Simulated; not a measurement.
# Cs3N: structure types compared, part 2 of 3

Which of 2 starting structures gives the lowest energy for Cs3N? Each is relaxed alike.

DFT PBE, scalar-relativistic, plane waves, PAW.

### Step 5. Probe: one point at the start (candidate B)

Contents of input.yaml:

```yaml
crystal:
  lattice:
    - [7.4804370689, 0.0, 0.0]
    - [-3.7402185344, 6.478248533, 0.0]
    - [0.0, 0.0, 6.0042049217]
  atoms:
    - { symbol: Cs, position: [0.833, 0.666, 0.25] }
    - { symbol: Cs, position: [0.167, 0.833, 0.75] }
    - { symbol: Cs, position: [0.334, 0.167, 0.25] }
    - { symbol: Cs, position: [0.167, 0.334, 0.75] }
    - { symbol: Cs, position: [0.833, 0.167, 0.25] }
    - { symbol: Cs, position: [0.666, 0.833, 0.75] }
    - { symbol: "N", position: [0.3333333333, 0.6666666667, 0.25] }
    - { symbol: "N", position: [0.6666666667, 0.3333333333, 0.75] }
basis:
  ecutwfc: 420
kpoints:
  mp_grid: { grid: [3, 3, 4] }
hamiltonian:
  xc: pbe
scf:
  occupations: { method: gaussian, width: 0.1 }
  lower_state_search: "off"
output:
  forces: true
  stress: true
  eigenvalues: true
```

Launch:

```console
> dft run input.yaml --threads 1 --pin off --max-ram 2560MiB --backend cpu --events-out ev --progress --plain --runs-dir out
```

What it wrote, shortened:

```text
[...]
SCF converged after 7 iterations
Free energy (F): -34784.908561 eV
[...]
E sigma→0 (E₀):  -34784.900545 eV
Entropy (-TS):   -0.016032 eV (-2.004 meV/atom)
Fermi energy:    7.590239 eV
[...]
--- Forces (eV/Å), atoms counted from 1 ---
  atom   1  Cs    -0.00000000    -0.79046077     0.00000000
  atom   2  Cs     0.68455910    -0.39523038     0.00000000
  atom   3  Cs     0.68455910     0.39523038     0.00000000
[...]
  atom   5  Cs    -0.68455910     0.39523038     0.00000000
  atom   6  Cs    -0.68455910    -0.39523038     0.00000000
  atom   7  N     -0.00000000     0.00000000     0.00000000
  atom   8  N      0.00000000    -0.00000000     0.00000000
[...]
--- Stress (GPa, compression-positive) ---
       -0.087254      -0.000000       0.000000
       -0.000000      -0.087254       0.000000
        0.000000       0.000000      -0.938649
  P = ⅓ Tr σ = -0.3711 GPa (-3.711 kbar)
--- Band table (eV; the first three rows and the last of 9) ---
[...]
```

It took 7.7 s on 1 thread of Intel Xeon Platinum 8259CL at 2.50GHz (Skylake/Cascade Lake), shared host; peak memory 0.56 GiB.

Read-out: pressure -0.4 GPa, largest force 0.79 eV/Å, gap on this mesh none (metal). With stress or forces this large, a rough relaxation on a coarse mesh goes ahead of the careful one.

### Step 6. Coarse relaxation (candidate B)

input.yaml, as its differences from that of step 5:

```diff
@@ -27 +27,6 @@
   eigenvalues: true
+relax:
+  adjacent_minimum: "off"
+  f_tol: 0.04
+  max_steps: 70
+  cell: { stress_tol: 0.4 }
```

Launch:

```console
> dft run input.yaml --threads 1 --pin off --max-ram 2560MiB --backend cpu --events-out ev --progress --plain --runs-dir out
```

What it wrote:

```text
Warning: RAYON_NUM_THREADS=1 ignored (pool sized by the plan → 1); use --threads N
[... 9 set-up lines as earlier in the session ...]
Crystal: 8 atoms, lattice volume = 290.965 Å³
Basis set: ecut = 420 eV, 5661 PW (Γ), exchange–correlation on 108×108×90 points (8 copies of the dense FFT grid, shifted against one another)
Bands: 40, of which v1, the nominal top of the filled ones, is band 32 counted from 1 (31 counted from 0)
Symmetry: 24 space group operations
Space group: P63/mmc (ITA 194), of the structure as read, at distance tolerance 6.6e-5 Å
k-points: 9 of 36
[... 5 set-up lines as earlier in the session ...]
Initial density: superposition of atomic densities (neutral atoms: chi_scale 0, normalization atom), corrected by the library's trained network
[... 2 set-up lines as earlier in the session ...]
SCF iter   1: F=—  HF=-34784.918996 eV  |F-HF|=—  |Δ(HF+E_count)|=         —  Δρ=4.34e-3  dr2=5.59e-2  ethr=1.77e-3  ⟨swp⟩=11.7  Hψ=2233  notcnv=0
preconditioner: auto → Resta (q_TF=auto, 2.120 Å⁻¹)  ε∞=3.6  [insulator: Δε(μ)=0.285 eV  Ē_g=9.724 eV  σ=0.100 eV  W_gap=0.62  n_scr=46 (ndim 8)  ℏωp=15.7 eV  f_vac=0.000  D(μ)=3.18/eV (n_scr^D=8)  ε∞_Penn≈3.6]
SCF iter   2: F=—  HF=-34784.909996 eV  |F-HF|=—  |Δ(HF+E_count)|=   9.00e-3  Δρ=1.96e-3  dr2=1.50e-2  ethr=8.74e-5  ⟨swp⟩=1.8  Hψ=505  notcnv=0
SCF iter   3: F=—  HF=-34784.908554 eV  |F-HF|=—  |Δ(HF+E_count)|=   1.44e-3  Δρ=4.61e-4  dr2=9.33e-4  ethr=2.34e-5  ⟨swp⟩=2.7  Hψ=613  notcnv=0
SCF iter   4: F=—  HF=-34784.908605 eV  |F-HF|=—  |Δ(HF+E_count)|=   5.05e-5  Δρ=2.06e-4  dr2=2.76e-4  ethr=1.46e-6  ⟨swp⟩=2.0  Hψ=501  notcnv=0
SCF iter   5: F=—  HF=-34784.908626 eV  |F-HF|=—  |Δ(HF+E_count)|=   2.14e-5  Δρ=5.55e-5  dr2=1.71e-5  ethr=4.31e-7  ⟨swp⟩=1.9  Hψ=494  notcnv=0
SCF iter   6: F=—  HF=-34784.908561 eV  |F-HF|=—  |Δ(HF+E_count)|=   6.52e-5  Δρ=8.54e-6  dr2=3.93e-7  ethr=2.67e-8  ⟨swp⟩=2.0  Hψ=564  notcnv=0
SCF iter   7: F=-34784.908561 eV  HF=-34784.908561 eV  |F-HF|=2.30e-8  |Δ(HF+E_count)|=   9.43e-8  Δρ=2.87e-6  dr2=5.87e-8  ethr=1.56e-10  ⟨swp⟩=12.6  Hψ=1879  notcnv=0
SCF 1 converged in 7 iterations: F = -34784.908561 eV  dr2 = 5.87e-8
relax step   1: F+E_penalty+E_count = -34784.90856087 eV  Δ(F+E_penalty+E_count) = +0.000e0 eV  max|allowed force component| = 7.905e-1 eV/Å  Δτ_max = 0.0000 Å  P = -0.371 GPa  Ω = 290.965 Å³  (7 SCF iters, dr2 threshold 1.00e-7 eV, accepted)
Crystal: 8 atoms, lattice volume = 282.442 Å³
Basis set: ecut = 420 eV, 5491 PW (Γ), exchange–correlation on 108×108×90 points (8 copies of the dense FFT grid, shifted against one another)
Initial density: handed on by an earlier stage of this run
Initial wavefunctions: those handed on with the density
iter 1 solved again at ethr=2.54e-3 eV; its pass at ethr=3.10e-3 eV (dr2=1.63e0 eV) is discarded
SCF iter   1: F=—  HF=-34785.614349 eV  |F-HF|=—  |Δ(HF+E_count)|=         —  Δρ=1.18e-2  dr2=1.57e0  ethr=2.54e-3  ⟨swp⟩=1.0  Hψ=2152  notcnv=0
preconditioner: auto → Resta (q_TF=auto, 2.130 Å⁻¹)  ε∞=3.6  [insulator: Δε(μ)=0.277 eV  Ē_g=9.828 eV  σ=0.100 eV  W_gap=0.88  n_scr=44 (ndim 8)  ℏωp=15.9 eV  f_vac=0.000  D(μ)=1.56/eV (n_scr^D=6)  ε∞_Penn≈3.6]
SCF iter   2: F=—  HF=-34785.388305 eV  |F-HF|=—  |Δ(HF+E_count)|=   2.26e-1  Δρ=5.02e-3  dr2=1.31e-1  ethr=2.45e-3  ⟨swp⟩=2.3  Hψ=496  notcnv=0
preconditioner: auto → Kerker (q_TF=auto, 2.130 Å⁻¹)  [metal: Δε(μ)=0.096 eV  Ē_g=9.732 eV  σ=0.100 eV  W_gap=0.50  n_scr=44 (ndim 8)  ℏωp=15.9 eV  f_vac=0.000  D(μ)=5.69/eV (n_scr^D=26)]
SCF iter   3: F=—  HF=-34785.375924 eV  |F-HF|=—  |Δ(HF+E_count)|=   1.24e-2  Δρ=2.09e-3  dr2=4.27e-2  ethr=2.05e-4  ⟨swp⟩=1.7  Hψ=448  notcnv=0
SCF iter   4: F=—  HF=-34785.366966 eV  |F-HF|=—  |Δ(HF+E_count)|=   8.96e-3  Δρ=8.46e-4  dr2=4.73e-3  ethr=6.67e-5  ⟨swp⟩=2.4  Hψ=572  notcnv=0
SCF iter   5: F=—  HF=-34785.366364 eV  |F-HF|=—  |Δ(HF+E_count)|=   6.03e-4  Δρ=1.97e-4  dr2=3.23e-4  ethr=7.40e-6  ⟨swp⟩=2.0  Hψ=485  notcnv=0
SCF iter   6: F=—  HF=-34785.366303 eV  |F-HF|=—  |Δ(HF+E_count)|=   6.01e-5  Δρ=4.14e-5  dr2=8.02e-6  ethr=5.04e-7  ⟨swp⟩=2.2  Hψ=600  notcnv=0  defer=1
SCF iter   7: F=—  HF=-34785.366308 eV  |F-HF|=—  |Δ(HF+E_count)|=   4.41e-6  Δρ=2.56e-5  dr2=3.59e-6  ethr=1.25e-9  ⟨swp⟩=9.8  Hψ=1774  notcnv=0
SCF iter   8: F=-34785.366308 eV  HF=-34785.366308 eV  |F-HF|=6.67e-8  |Δ(HF+E_count)|=   2.57e-8  Δρ=5.18e-6  dr2=1.33e-7  ethr=1.25e-9  ⟨swp⟩=3.0  Hψ=1130  notcnv=0
SCF 2 converged in 8 iterations: F = -34785.366308 eV  dr2 = 1.33e-7
relax step   2: F+E_penalty+E_count = -34785.36630786 eV  Δ(F+E_penalty+E_count) = -4.577e-1 eV  max|allowed force component| = 1.722e-1 eV/Å  Δτ_max = 0.1831 Å  P = +0.472 GPa  Ω = 282.442 Å³  energy of the carried Pulay correction = +3.294e-3 eV  (8 SCF iters, dr2 threshold 8.00e-7 eV, accepted)
Crystal: 8 atoms, lattice volume = 283.739 Å³
Basis set: ecut = 420 eV, 5545 PW (Γ), exchange–correlation on 108×108×90 points (8 copies of the dense FFT grid, shifted against one another)
iter 1 solved again at ethr=1.51e-4 eV; its pass at ethr=3.10e-3 eV (dr2=9.68e-2 eV) is discarded
SCF iter   1: F=—  HF=-34785.750541 eV  |F-HF|=—  |Δ(HF+E_count)|=         —  Δρ=4.39e-3  dr2=9.46e-2  ethr=1.51e-4  ⟨swp⟩=1.1  Hψ=2205  notcnv=0
preconditioner: auto → Resta (q_TF=auto, 2.129 Å⁻¹)  ε∞=3.7  [insulator: Δε(μ)=0.149 eV  Ē_g=9.703 eV  σ=0.100 eV  W_gap=0.70  n_scr=44 (ndim 8)  ℏωp=15.9 eV  f_vac=0.000  D(μ)=3.48/eV (n_scr^D=20)  ε∞_Penn≈3.7]
SCF iter   2: F=—  HF=-34785.743450 eV  |F-HF|=—  |Δ(HF+E_count)|=   7.09e-3  Δρ=1.19e-3  dr2=5.44e-3  ethr=1.48e-4  ⟨swp⟩=1.7  Hψ=382  notcnv=0
preconditioner: auto → Kerker (q_TF=auto, 2.129 Å⁻¹)  [metal: Δε(μ)=0.094 eV  Ē_g=9.691 eV  σ=0.100 eV  W_gap=0.50  n_scr=44 (ndim 8)  ℏωp=15.9 eV  f_vac=0.000  D(μ)=4.97/eV (n_scr^D=26)]
SCF iter   3: F=—  HF=-34785.743679 eV  |F-HF|=—  |Δ(HF+E_count)|=   2.29e-4  Δρ=6.00e-4  dr2=2.15e-3  ethr=8.50e-6  ⟨swp⟩=1.8  Hψ=393  notcnv=0
SCF iter   4: F=—  HF=-34785.743867 eV  |F-HF|=—  |Δ(HF+E_count)|=   1.89e-4  Δρ=2.55e-4  dr2=3.14e-4  ethr=3.35e-6  ⟨swp⟩=2.8  Hψ=605  notcnv=0
SCF iter   5: F=—  HF=-34785.743828 eV  |F-HF|=—  |Δ(HF+E_count)|=   3.95e-5  Δρ=7.14e-5  dr2=4.67e-5  ethr=4.90e-7  ⟨swp⟩=2.6  Hψ=551  notcnv=0
SCF iter   6: F=—  HF=-34785.743826 eV  |F-HF|=—  |Δ(HF+E_count)|=   2.03e-6  Δρ=1.90e-5  dr2=1.91e-6  ethr=7.30e-8  ⟨swp⟩=1.7  Hψ=430  notcnv=0
SCF iter   7: F=-34785.743826 eV  HF=-34785.743826 eV  |F-HF|=1.14e-7  |Δ(HF+E_count)|=   1.57e-9  Δρ=5.87e-6  dr2=1.98e-7  ethr=1.25e-9  ⟨swp⟩=7.7  Hψ=1622  notcnv=0
SCF 3 converged in 7 iterations: F = -34785.743826 eV  dr2 = 1.98e-7
relax step   3: F+E_penalty+E_count = -34785.74382562 eV  Δ(F+E_penalty+E_count) = -3.775e-1 eV  max|allowed force component| = 4.429e-2 eV/Å  Δτ_max = 0.0396 Å  P = +0.570 GPa  Ω = 283.739 Å³  energy of the carried Pulay correction = +2.786e-3 eV  (7 SCF iters, dr2 threshold 8.00e-7 eV, accepted)
[... 12 lines left out ...]
relax step   4: F+E_penalty+E_count = -34786.17291877 eV  Δ(F+E_penalty+E_count) = -4.291e-1 eV  max|allowed force component| = 2.595e-2 eV/Å  Δτ_max = 0.0572 Å  P = +0.767 GPa  Ω = 285.491 Å³  energy of the carried Pulay correction = +2.105e-3 eV  (7 SCF iters, dr2 threshold 8.00e-7 eV, accepted)
[... 11 lines left out ...]
relax step   5: F+E_penalty+E_count = -34786.64756281 eV  Δ(F+E_penalty+E_count) = -4.746e-1 eV  max|allowed force component| = 1.119e-1 eV/Å  Δτ_max = 0.0410 Å  P = +0.766 GPa  Ω = 288.305 Å³  energy of the carried Pulay correction = +1.018e-3 eV  (6 SCF iters, dr2 threshold 8.00e-7 eV, accepted)
[... 11 lines left out ...]
relax step   6: F+E_penalty+E_count = -34787.12560531 eV  Δ(F+E_penalty+E_count) = -4.780e-1 eV  max|allowed force component| = 1.845e-2 eV/Å  Δτ_max = 0.0666 Å  P = +0.975 GPa  Ω = 290.217 Å³  energy of the carried Pulay correction = +2.851e-4 eV  (6 SCF iters, dr2 threshold 8.00e-7 eV, accepted)
Crystal: 8 atoms, lattice volume = 295.435 Å³
Basis set: ecut = 420 eV, 5817 PW (Γ), exchange–correlation on 108×108×90 points (8 copies of the dense FFT grid, shifted against one another)
iter 1 solved again at ethr=8.34e-4 eV; its pass at ethr=3.10e-3 eV (dr2=5.34e-1 eV) is discarded
SCF iter   1: F=—  HF=-34787.593456 eV  |F-HF|=—  |Δ(HF+E_count)|=         —  Δρ=9.92e-3  dr2=5.37e-1  ethr=8.34e-4  ⟨swp⟩=1.2  Hψ=2339  notcnv=0
preconditioner: auto → Resta (q_TF=auto, 2.114 Å⁻¹)  ε∞=3.6  [insulator: Δε(μ)=0.302 eV  Ē_g=9.634 eV  σ=0.100 eV  W_gap=0.80  n_scr=44 (ndim 8)  ℏωp=15.6 eV  f_vac=0.000  D(μ)=1.31/eV (n_scr^D=6)  ε∞_Penn≈3.6]
SCF iter   2: F=—  HF=-34787.539568 eV  |F-HF|=—  |Δ(HF+E_count)|=   5.39e-2  Δρ=2.40e-3  dr2=2.63e-2  ethr=8.34e-4  ⟨swp⟩=2.0  Hψ=417  notcnv=0
SCF iter   3: F=—  HF=-34787.538847 eV  |F-HF|=—  |Δ(HF+E_count)|=   7.22e-4  Δρ=7.46e-4  dr2=1.47e-3  ethr=4.11e-5  ⟨swp⟩=2.4  Hψ=521  notcnv=0
SCF iter   4: F=—  HF=-34787.539531 eV  |F-HF|=—  |Δ(HF+E_count)|=   6.84e-4  Δρ=2.11e-4  dr2=2.12e-4  ethr=2.29e-6  ⟨swp⟩=3.0  Hψ=636  notcnv=0
SCF iter   5: F=—  HF=-34787.539631 eV  |F-HF|=—  |Δ(HF+E_count)|=   9.98e-5  Δρ=4.36e-5  dr2=8.38e-6  ethr=3.31e-7  ⟨swp⟩=2.9  Hψ=607  notcnv=0
SCF iter   6: F=-34787.539637 eV  HF=-34787.539637 eV  |F-HF|=1.97e-8  |Δ(HF+E_count)|=   5.91e-6  Δρ=1.02e-5  dr2=4.96e-7  ethr=1.25e-9  ⟨swp⟩=10.6  Hψ=2021  notcnv=0
SCF 7 converged in 6 iterations: F = -34787.539637 eV  dr2 = 4.96e-7
relax step   7: F+E_penalty+E_count = -34787.53963658 eV  Δ(F+E_penalty+E_count) = -4.140e-1 eV  max|allowed force component| = 4.365e-2 eV/Å  Δτ_max = 0.0498 Å  P = +0.873 GPa  Ω = 295.435 Å³  energy of the carried Pulay correction = -1.689e-3 eV  (6 SCF iters, dr2 threshold 8.00e-7 eV, accepted)
Crystal: 8 atoms, lattice volume = 307.589 Å³
Basis set: ecut = 420 eV, 5967 PW (Γ), exchange–correlation on 108×108×90 points (8 copies of the dense FFT grid, shifted against one another)
iter 1 solved again at ethr=6.50e-4 eV; its pass at ethr=3.10e-3 eV (dr2=4.16e-1 eV) is discarded
SCF iter   1: F=—  HF=-34787.755318 eV  |F-HF|=—  |Δ(HF+E_count)|=         —  Δρ=8.18e-3  dr2=4.17e-1  ethr=6.50e-4  ⟨swp⟩=1.0  Hψ=2092  notcnv=0
preconditioner: auto → LDOS  [insulator: Δε(μ)=0.356 eV  Ē_g=9.580 eV  σ=0.100 eV  W_gap=0.83  n_scr=56 (ndim 8)  ℏωp=15.3 eV  f_vac=0.016  D(μ)=1.41/eV (n_scr^D=6)  ε∞_Penn≈3.5  β→1.0]
Step cancelled. What follows is not a result of the run: it is the report of the last solve that finished, which converged after 6 SCF iterations.
Free energy (F): -34787.539637 eV
Harris-Foulkes:  -34787.539637 eV  (|F-HF|=1.97e-8)
Internal energy: -34787.528977 eV  (E = F + TS)
E sigma→0 (E₀):  -34787.534307 eV
Entropy (-TS):   -0.010660 eV (-1.332 meV/atom)
Fermi energy:    7.164801 eV
--- Per-component energies (eV) ---
  E_band       = -210.024476
  E_kinetic    = 1112.950746
  E_local      = -1987.542038  (includes V_loc(G=0)·N_el)
  E_nonlocal   = 273.217594
  E_hartree    = 733.339533
  E_xc         = -1169.076981
  E_vxc        = -916.123493  (∫ρ·V_xc dr)
  E_paw        = -30652.254025  (= ΣΔE_a)
  E_vpaw       = -159.224303  (= ΣTr[D̂ρ^β])
  E_aug_tail   = 0.000663  (compensation charges beyond the density's cutoff)
  E_ewald      = -3098.164470
  E_smearing   = -0.010660  (= −TS)
  E_closure    = 0.000000  (closes the sum)
  Σ components = -34787.539637   (vs F -34787.539637, Δ=0.00e0)
--- Forces (eV/Å), atoms counted from 1 ---
  atom   1  Cs    -0.00000000    -0.04365365     0.00000000
  atom   2  Cs     0.03780517    -0.02182683     0.00000000
  atom   3  Cs     0.03780517     0.02182683     0.00000000
  atom   4  Cs     0.00000000     0.04365365     0.00000000
  atom   5  Cs    -0.03780517     0.02182683     0.00000000
  atom   6  Cs    -0.03780517    -0.02182683     0.00000000
  atom   7  N     -0.00000000     0.00000000     0.00000000
  atom   8  N      0.00000000    -0.00000000     0.00000000
  max |Σ_I F_I| component: 1.04e-17 eV/Å
--- Stress (GPa, compression-positive) ---
        1.487510       0.000000       0.000000
        0.000000       1.487510       0.000000
        0.000000       0.000000      -0.536520
  P = ⅓ Tr σ = 0.8128 GPa (8.128 kbar)
--- Band table (eV; the first three rows and the last of 9) ---
  k-point 0: bands = ["-15.9382", "-15.5987", "-15.5987", "-15.5813", "-15.4274", "-15.4274", "-4.7367", "-4.4646", "-3.3080", "-3.3080", "-3.0194", "-3.0194", "-2.9476", "-2.7306", "-2.5944", "-2.2373", "-2.2373", "-2.0480", "-1.9311", "-1.8984", "-1.8984", "-1.8518", "-1.8518", "-1.6565", "-1.6565", "-1.4477", "6.5438", "6.5438", "6.5610", "6.7356", "6.8781", "6.8781", "6.8997", "7.4596", "8.4114", "8.7051", "8.7051", "9.6662", "9.6662", "10.7614"]
  k-point 1: bands = ["-15.8664", "-15.6117", "-15.5555", "-15.5555", "-15.4334", "-15.4334", "-4.6023", "-4.5282", "-3.4666", "-3.3939", "-3.3939", "-3.1531", "-3.1531", "-2.7998", "-2.7423", "-2.2342", "-2.2342", "-2.1263", "-2.0580", "-2.0580", "-1.8762", "-1.8762", "-1.6808", "-1.6635", "-1.6635", "-1.4630", "6.1401", "6.8515", "6.8515", "6.9632", "6.9691", "6.9691", "8.0172", "8.2247", "8.7951", "9.1141", "9.1141", "9.1188", "9.1188", "9.9972"]
  k-point 2: bands = ["-15.7181", "-15.7181", "-15.4757", "-15.4757", "-15.4757", "-15.4757", "-4.5660", "-4.5660", "-3.4796", "-3.4796", "-3.4276", "-3.4276", "-3.4276", "-3.4276", "-2.2258", "-2.2258", "-2.0761", "-2.0761", "-2.0761", "-2.0761", "-1.8682", "-1.8682", "-1.8682", "-1.8682", "-1.7038", "-1.7038", "6.7303", "6.7303", "6.8136", "6.8136", "6.8136", "6.8136", "8.5879", "8.5879", "9.5679", "9.5679", "9.5679", "9.5679", "9.7400", "9.7400"]
  k-point 8: bands = ["-15.7142", "-15.7142", "-15.4800", "-15.4800", "-15.4758", "-15.4758", "-4.6046", "-4.6046", "-3.4580", "-3.4580", "-3.0327", "-3.0327", "-3.0226", "-3.0226", "-2.9646", "-2.9646", "-2.7497", "-2.7497", "-2.1493", "-2.1493", "-1.7200", "-1.7200", "-1.7041", "-1.7041", "-1.3255", "-1.3255", "6.7097", "6.7097", "6.8831", "6.8831", "7.1226", "7.1226", "8.5439", "8.5439", "9.0459", "9.0459", "9.3610", "9.3610", "10.3115", "10.3115"]
End of that report.
Error: SIGTERM received: cancelled by the caller after 1 completed SCF iterations
```

It took 63 s on 1 thread of Intel Xeon Platinum 8259CL at 2.50GHz (Skylake/Cascade Lake), shared host.


(Part 2 of 3 ends here.)
